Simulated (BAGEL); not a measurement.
# CH5BClNO (SMILES NB(Cl)CO), step by step

We compute a single-point energy (HF/6-31G*), then a single-point energy (NEVPT2(2,2)/6-31G*), then the energy (CASPT2(2,2)/6-31G*) of CH5BClNO. 

Program for the calculation: BAGEL 1.2.2.

1 further run of the same task is left out (set aside as unsound or not needed).

## (1) Starting point

The species is CH5BClNO (10 atoms), meant as a singlet with charge 0. As SMILES, `NB(Cl)CO`. One bond was lengthened or shortened from a relaxed shape.

Bond lengths: N1–B2 1.386 Å, B2–Cl3 1.784 Å, B2–C4 1.577 Å, C4–O5 1.201 Å, N1–H6 1.005 Å, N1–H7 1.006 Å, C4–H8 1.096 Å, C4–H9 1.105 Å, O5–H10 0.962 Å. Some angles: N1–B2–Cl3 118.3°, N1–B2–C4 123.5°, Cl3–B2–C4 118.2°, B2–C4–O5 116.0°, B2–N1–H6 123.2°, B2–N1–H7 122.4°, B2–C4–H8 109.8°, B2–C4–H9 107.4°, O5–C4–H8 107.3°, O5–C4–H9 110.4°.

## (2) A single-point energy at HF/6-31G(d) (density fitting with svp-jkfit, spherical functions) (run 1)

calc.json

```json
{ "bagel": [

{
  "title": "molecule",
  "basis": "6-31gs.json",
  "df_basis": "svp-jkfit",
  "angstrom": true,
  "geometry": [
    { "atom": "N", "xyz": [      -1.295320,       0.698225,       0.335660 ] },
    { "atom": "B", "xyz": [       0.054780,       0.386425,       0.344460 ] },
    { "atom": "Cl", "xyz": [       1.164380,       1.459525,       1.238060 ] },
    { "atom": "C", "xyz": [       0.670780,      -0.836675,      -0.437340 ] },
    { "atom": "O", "xyz": [       1.724500,      -1.243900,      -0.030200 ] },
    { "atom": "H", "xyz": [      -1.674420,       1.513525,       0.785760 ] },
    { "atom": "H", "xyz": [      -1.978120,       0.124725,      -0.129340 ] },
    { "atom": "H", "xyz": [      -0.031420,      -1.678475,      -0.423340 ] },
    { "atom": "H", "xyz": [       0.755980,      -0.540875,      -1.498340 ] },
    { "atom": "H", "xyz": [       2.179800,      -0.508700,       0.392200 ] }
  ]
},

{ "title": "hf" },

{ "title": "print", "file": "orbitals.molden", "orbitals": true }

]}
```

The basis set 6-31G* is read from a file made from the Basis Set Exchange's data (not shown).

Command:

```console
$ BAGEL_NUM_THREADS=1 BAGEL calc.json > calc.out
```

Log:

```text
* using 1 threads per process

  ===============================================================
  ===============================================================

  *** Geometry ***

  { "atom" : "N", "xyz" : [     -2.447800,      1.319454,      0.634305 ] },
  { "atom" : "B", "xyz" : [      0.103519,      0.730237,      0.650935 ] },
  { "atom" : "Cl", "xyz" : [      2.200359,      2.758103,      2.339594 ] },
  { "atom" : "C", "xyz" : [      1.267590,     -1.581087,     -0.826453 ] },
  { "atom" : "O", "xyz" : [      3.258833,     -2.350630,     -0.057070 ] },
  { "atom" : "H", "xyz" : [     -3.164195,      2.860148,      1.484871 ] },
  { "atom" : "H", "xyz" : [     -3.738105,      0.235696,     -0.244417 ] },
  { "atom" : "H", "xyz" : [     -0.059375,     -3.171858,     -0.799997 ] },
  { "atom" : "H", "xyz" : [      1.428595,     -1.022106,     -2.831452 ] },
  { "atom" : "H", "xyz" : [      4.119225,     -0.961304,      0.741151 ] },

  Number of auxiliary basis functions:      522

  Since a DF basis is specified, we compute 2- and 3-index integrals:
    o Being stored without compression. Storage requirement is 0.029 GB

  Number of basis functions:       84
  Number of electrons      :       48

    * METHOD: MOLECULE                             0.31

  *** RHF ***

  === Nuclear Repulsion ===
   214.8353250754

      * DIIS with orbital gradients will be used.

  === RHF iteration (6-31gs.json) ===
      0       -654.04491829          0.02055623           0.09
      1       -654.22586111          0.01098728           0.08
      2       -654.28171786          0.00157340           0.08
      3       -654.28346568          0.00027220           0.08
      4       -654.28352518          0.00008125           0.08
      5       -654.28353220          0.00002357           0.09
      6       -654.28353292          0.00000830           0.08
      7       -654.28353300          0.00000241           0.08
      8       -654.28353300          0.00000078           0.09
      9       -654.28353300          0.00000027           0.08
     10       -654.28353300          0.00000009           0.08
     11       -654.28353300          0.00000003           0.09
     12       -654.28353300          0.00000001           0.09
     13       -654.28353300          0.00000000           0.09
    * SCF iteration converged.

    * Permanent dipole moment:
           (    1.095758,    -0.345423,     0.139123) a.u.

    * METHOD: HF                                   1.41

    * METHOD: PRINT                                0.02

  ===============================================================
```

It took 1.9 s on 1 thread of Arm Neoverse V1, shared host; peak memory 0.15 GiB.

## (3) A single-point energy at NEVPT2(2,2)/6-31G(d) (density fitting with svp-jkfit, spherical functions) (run 2)

job.json

```json
{ "bagel" : [

{
  "title" : "molecule",
  "basis" : "6-31gs.json",
  "df_basis" : "svp-jkfit",
  "angstrom" : true,
  "geometry" : [
    { "atom" : "N", "xyz" : [   -1.295320,    0.698225,    0.335660 ] },
    { "atom" : "B", "xyz" : [    0.054780,    0.386425,    0.344460 ] },
    { "atom" : "Cl", "xyz" : [    1.164380,    1.459525,    1.238060 ] },
    { "atom" : "C", "xyz" : [    0.670780,   -0.836675,   -0.437340 ] },
    { "atom" : "O", "xyz" : [    1.724500,   -1.243900,   -0.030200 ] },
    { "atom" : "H", "xyz" : [   -1.674420,    1.513525,    0.785760 ] },
    { "atom" : "H", "xyz" : [   -1.978120,    0.124725,   -0.129340 ] },
    { "atom" : "H", "xyz" : [   -0.031420,   -1.678475,   -0.423340 ] },
    { "atom" : "H", "xyz" : [    0.755980,   -0.540875,   -1.498340 ] },
    { "atom" : "H", "xyz" : [    2.179800,   -0.508700,    0.392200 ] }
  ]
},
{ "title" : "hf", "charge" : 0 },
{ "title" : "casscf", "nstate" : 1, "nact" : 2, "nclosed" : 23, "charge" : 0, "active" : [10, 45], "maxiter" : 200, "natocc" : true },
{
  "title" : "nevpt2",
  "nstate" : 1,
  "nact" : 2,
  "nclosed" : 23,
  "charge" : 0,
  "active" : [10, 45],
  "maxiter" : 200,
  "natocc" : true,
  "ncore" : 9
},
{ "title" : "print", "file" : "orbitals.molden", "orbitals" : true }

]}
```

The basis set 6-31G* is read from a file made from the Basis Set Exchange's data (not shown).

Command:

```console
$ BAGEL_NUM_THREADS=1 BAGEL job.json > job.out
```

Log:

```text
* using 1 threads per process

  ===============================================================
  ===============================================================

  *** Geometry ***

  { "atom" : "N", "xyz" : [     -2.447800,      1.319454,      0.634305 ] },
  { "atom" : "B", "xyz" : [      0.103519,      0.730237,      0.650935 ] },
  { "atom" : "Cl", "xyz" : [      2.200359,      2.758103,      2.339594 ] },
  { "atom" : "C", "xyz" : [      1.267590,     -1.581087,     -0.826453 ] },
  { "atom" : "O", "xyz" : [      3.258833,     -2.350630,     -0.057070 ] },
  { "atom" : "H", "xyz" : [     -3.164195,      2.860148,      1.484871 ] },
  { "atom" : "H", "xyz" : [     -3.738105,      0.235696,     -0.244417 ] },
  { "atom" : "H", "xyz" : [     -0.059375,     -3.171858,     -0.799997 ] },
  { "atom" : "H", "xyz" : [      1.428595,     -1.022106,     -2.831452 ] },
  { "atom" : "H", "xyz" : [      4.119225,     -0.961304,      0.741151 ] },

  Number of auxiliary basis functions:      522

  Since a DF basis is specified, we compute 2- and 3-index integrals:
    o Being stored without compression. Storage requirement is 0.029 GB

  Number of basis functions:       84
  Number of electrons      :       48

    * METHOD: MOLECULE                             0.31

  *** RHF ***

  === Nuclear Repulsion ===
   214.8353250754

      * DIIS with orbital gradients will be used.

  === RHF iteration (6-31gs.json) ===
      0       -654.04491829          0.02055623           0.09
      1       -654.22586111          0.01098728           0.08
      2       -654.28171786          0.00157340           0.08
      3       -654.28346568          0.00027220           0.08
      4       -654.28352518          0.00008125           0.09
      5       -654.28353220          0.00002357           0.08
      6       -654.28353292          0.00000830           0.08
      7       -654.28353300          0.00000241           0.08
      8       -654.28353300          0.00000078           0.08
      9       -654.28353300          0.00000027           0.07
     10       -654.28353300          0.00000009           0.08
     11       -654.28353300          0.00000003           0.08
     12       -654.28353300          0.00000001           0.08
     13       -654.28353300          0.00000000           0.08
    * SCF iteration converged.

    * Permanent dipole moment:
           (    1.095758,    -0.345423,     0.139123) a.u.

    * METHOD: HF                                   1.39

  ---------------------------
      CASSCF calculation
  ---------------------------

    ==== Active orbitals : =====
         Orbital 10
         Orbital 45
    ============================

    * nstate   :      1
    * nclosed  :     23
    * nact     :      2
    * nvirt    :     59
  === CASSCF iteration (6-31gs.json) ===

    * Using the second-order algorithm

      0  0      -654.28370199     3.52e-05      0.03

      1  0      -654.28471630     1.61e-04      0.31

      2  0      -654.29511642     5.74e-04      0.38

      3  0      -654.29734399     1.53e-04      0.54

      4  0      -654.29744240     4.54e-05      0.55

      5  0      -654.29744494     1.45e-05      0.56

      6  0      -654.29744499     4.33e-06      0.57

      7  0      -654.29744500     1.24e-06      0.59

      8  0      -654.29744500     3.47e-07      0.58

      9  0      -654.29744500     9.64e-08      0.51

     10  0      -654.29744500     2.67e-08      0.46

     11  0      -654.29744500     7.40e-09      0.42

    * Second-order optimization converged. *

     guess   0:   closed 1.                   open ..

  === FCI iteration ===

      0  0      -654.28346367     1.04e-01      0.00
      1  0      -654.29744369     7.50e-04      0.00
      2  0 *    -654.29744500     9.33e-16      0.00

     * ci vector, state   0, <S^2> = 0.0000
       2.     0.9977344121
       .2    -0.0672758718

    * METHOD: CASSCF                               5.71

    * freezing 9 orbitals

  === DF-NEVPT2 calculation ===

    * 3-index integral transformation done
    * assembly done

      NEVPT2 correlation energy:   -0.6446009466      0.21

          (+0)     -0.5512141571
          (+0)'    -0.0400282195
          (+1)     -0.0071554279
          (+1)'    -0.0000000000
          (+2)     -0.0005833564
          (-1)     -0.0401374798
          (-1)'     0.0000000000
          (-2)     -0.0054823059

      NEVPT2 total energy:       -654.9420459440

    * METHOD: NEVPT2                               0.38

    * METHOD: PRINT                                0.02

  ===============================================================
```

Run time: 8.1 s. Hardware: 1 thread of Arm Neoverse V1, shared host; peak memory 0.15 GiB.

## (4) The energy at CASPT2(2,2)/6-31G(d) (density fitting with svp-jkfit, spherical functions) (run 3)

caspt2.json

```json
{ "bagel" : [

{
  "title" : "molecule",
  "basis" : "6-31gs.json",
  "df_basis" : "svp-jkfit",
  "angstrom" : true,
  "geometry" : [
    { "atom" : "N", "xyz" : [   -1.295320,    0.698225,    0.335660 ] },
    { "atom" : "B", "xyz" : [    0.054780,    0.386425,    0.344460 ] },
    { "atom" : "Cl", "xyz" : [    1.164380,    1.459525,    1.238060 ] },
    { "atom" : "C", "xyz" : [    0.670780,   -0.836675,   -0.437340 ] },
    { "atom" : "O", "xyz" : [    1.724500,   -1.243900,   -0.030200 ] },
    { "atom" : "H", "xyz" : [   -1.674420,    1.513525,    0.785760 ] },
    { "atom" : "H", "xyz" : [   -1.978120,    0.124725,   -0.129340 ] },
    { "atom" : "H", "xyz" : [   -0.031420,   -1.678475,   -0.423340 ] },
    { "atom" : "H", "xyz" : [    0.755980,   -0.540875,   -1.498340 ] },
    { "atom" : "H", "xyz" : [    2.179800,   -0.508700,    0.392200 ] }
  ]
},
{ "title" : "hf" },
{ "title" : "casscf", "nstate" : 1, "nact" : 2, "nclosed" : 23, "active" : [10, 45], "maxiter" : 200, "natocc" : true },
{ "title" : "print", "file" : "orbitals.molden", "orbitals" : true },
{ "title" : "smith", "method" : "caspt2", "ms" : true, "xms" : true, "sssr" : true, "shift" : 0.2, "shift_imag" : true, "ncore" : 9 }

]}
```

The basis set 6-31G* is read from a file made from the Basis Set Exchange's data (not shown).

Command:

```console
$ BAGEL_NUM_THREADS=1 BAGEL caspt2.json > caspt2.out
```

Log:

```text
* using 1 threads per process

  ===============================================================
  ===============================================================

  *** Geometry ***

  { "atom" : "N", "xyz" : [     -2.447800,      1.319454,      0.634305 ] },
  { "atom" : "B", "xyz" : [      0.103519,      0.730237,      0.650935 ] },
  { "atom" : "Cl", "xyz" : [      2.200359,      2.758103,      2.339594 ] },
  { "atom" : "C", "xyz" : [      1.267590,     -1.581087,     -0.826453 ] },
  { "atom" : "O", "xyz" : [      3.258833,     -2.350630,     -0.057070 ] },
  { "atom" : "H", "xyz" : [     -3.164195,      2.860148,      1.484871 ] },
  { "atom" : "H", "xyz" : [     -3.738105,      0.235696,     -0.244417 ] },
  { "atom" : "H", "xyz" : [     -0.059375,     -3.171858,     -0.799997 ] },
  { "atom" : "H", "xyz" : [      1.428595,     -1.022106,     -2.831452 ] },
  { "atom" : "H", "xyz" : [      4.119225,     -0.961304,      0.741151 ] },

  Number of auxiliary basis functions:      522

  Since a DF basis is specified, we compute 2- and 3-index integrals:
    o Being stored without compression. Storage requirement is 0.029 GB

  Number of basis functions:       84
  Number of electrons      :       48

    * METHOD: MOLECULE                             0.32

  *** RHF ***

  === Nuclear Repulsion ===
   214.8353250754

      * DIIS with orbital gradients will be used.

  === RHF iteration (6-31gs.json) ===
      0       -654.04491829          0.02055623           0.08
      1       -654.22586111          0.01098728           0.08
      2       -654.28171786          0.00157340           0.08
      3       -654.28346568          0.00027220           0.09
      4       -654.28352518          0.00008125           0.08
      5       -654.28353220          0.00002357           0.08
      6       -654.28353292          0.00000830           0.09
      7       -654.28353300          0.00000241           0.08
      8       -654.28353300          0.00000078           0.08
      9       -654.28353300          0.00000027           0.08
     10       -654.28353300          0.00000009           0.08
     11       -654.28353300          0.00000003           0.08
     12       -654.28353300          0.00000001           0.08
     13       -654.28353300          0.00000000           0.08
    * SCF iteration converged.

    * Permanent dipole moment:
           (    1.095758,    -0.345423,     0.139123) a.u.

    * METHOD: HF                                   1.38

  ---------------------------
      CASSCF calculation
  ---------------------------

    ==== Active orbitals : =====
         Orbital 10
         Orbital 45
    ============================

    * nstate   :      1
    * nclosed  :     23
    * nact     :      2
    * nvirt    :     59
  === CASSCF iteration (6-31gs.json) ===

    * Using the second-order algorithm

      0  0      -654.28370199     3.52e-05      0.03

      1  0      -654.28471630     1.61e-04      0.32

      2  0      -654.29511642     5.74e-04      0.38

      3  0      -654.29734399     1.53e-04      0.55

      4  0      -654.29744240     4.54e-05      0.56

      5  0      -654.29744494     1.45e-05      0.57

      6  0      -654.29744499     4.33e-06      0.59

      7  0      -654.29744500     1.24e-06      0.60

      8  0      -654.29744500     3.47e-07      0.58

      9  0      -654.29744500     9.64e-08      0.52

     10  0      -654.29744500     2.67e-08      0.45

     11  0      -654.29744500     7.40e-09      0.42

    * Second-order optimization converged. *

     guess   0:   closed 1.                   open ..

  === FCI iteration ===

      0  0      -654.28346367     1.04e-01      0.00
      1  0      -654.29744369     7.50e-04      0.00
      2  0 *    -654.29744500     9.33e-16      0.00

     * ci vector, state   0, <S^2> = 0.0000
       2.     0.9977344121
       .2    -0.0672758718

    * METHOD: CASSCF                               5.77

    * METHOD: PRINT                                0.02

  === SMITH program ===

    * freezing 9 orbitals

    * Approximate memory requirement for SMITH calulation per MPI process:
      o Storage requirement for T-amplitude, lambda, and residual is 0.03 GB
      o Storage requirement for MO integrals is 0.01 GB
    * Calculating and saving rdm4f

    * Zeroth order energy : state  0       -1.8528670878

    * CASPT2 iteration is performed using orthogonal basis

      -------------------------------------------  CASPT2 iteration  ---------------------------------------------------
       #      aibj      arbs      arbi      airj      risj      airs      arst      rist         Etot      error   time
      ------------------------------------------------------------------------------------------------------------------

       0  -0.55100  -0.00646  -0.04124  -0.00831  -0.00080  -0.03518  -0.00000  -0.00000   -0.6429866  0.0029546   0.12
       1  -0.55174  -0.00659  -0.04171  -0.00861  -0.00089  -0.03647  -0.00000  -0.00000   -0.6460002  0.0005625   0.10
       2  -0.55186  -0.00659  -0.04169  -0.00864  -0.00089  -0.03652  -0.00000  -0.00000   -0.6461874  0.0001193   0.10
       3  -0.55186  -0.00659  -0.04169  -0.00862  -0.00089  -0.03654  -0.00000  -0.00000   -0.6461924  0.0000265   0.10
       4  -0.55186  -0.00659  -0.04169  -0.00862  -0.00089  -0.03654  -0.00000  -0.00000   -0.6461928  0.0000069   0.10
       5  -0.55186  -0.00659  -0.04169  -0.00862  -0.00089  -0.03654   0.00000  -0.00000   -0.6461928  0.0000016   0.11
       6  -0.55186  -0.00659  -0.04169  -0.00862  -0.00089  -0.03654   0.00000  -0.00000   -0.6461928  0.0000004   0.11

      ------------------------------------------------------------------------------------------------------------------

    * CASPT2 energy : state  0     -654.9464650089
        w/o shift correction       -654.9436377825
        reference weight              0.8318158979

    * METHOD: SMITH                                1.04

  ===============================================================
```

Run time: 8.7 s. Hardware: 1 thread of Arm Neoverse V1, shared host; peak memory 0.24 GiB.

## (5) Summary of results

| quantity | value |
| --- | --- |
| run 1, HF/6-31G*: total energy | -654.28353 Eh |
| run 1, HF/6-31G*: dipole moment | 2.94 D |
| run 1, HF/6-31G*: HOMO energy | -10.79 eV |
| run 1, HF/6-31G*: LUMO energy | 4.65 eV |
| run 1, HF/6-31G*: HOMO–LUMO gap | 15.44 eV |
| run 2, NEVPT2(2,2)/6-31G*: total energy | -654.94205 Eh |
| run 3, CASPT2(2,2)/6-31G*: total energy | -654.94647 Eh |
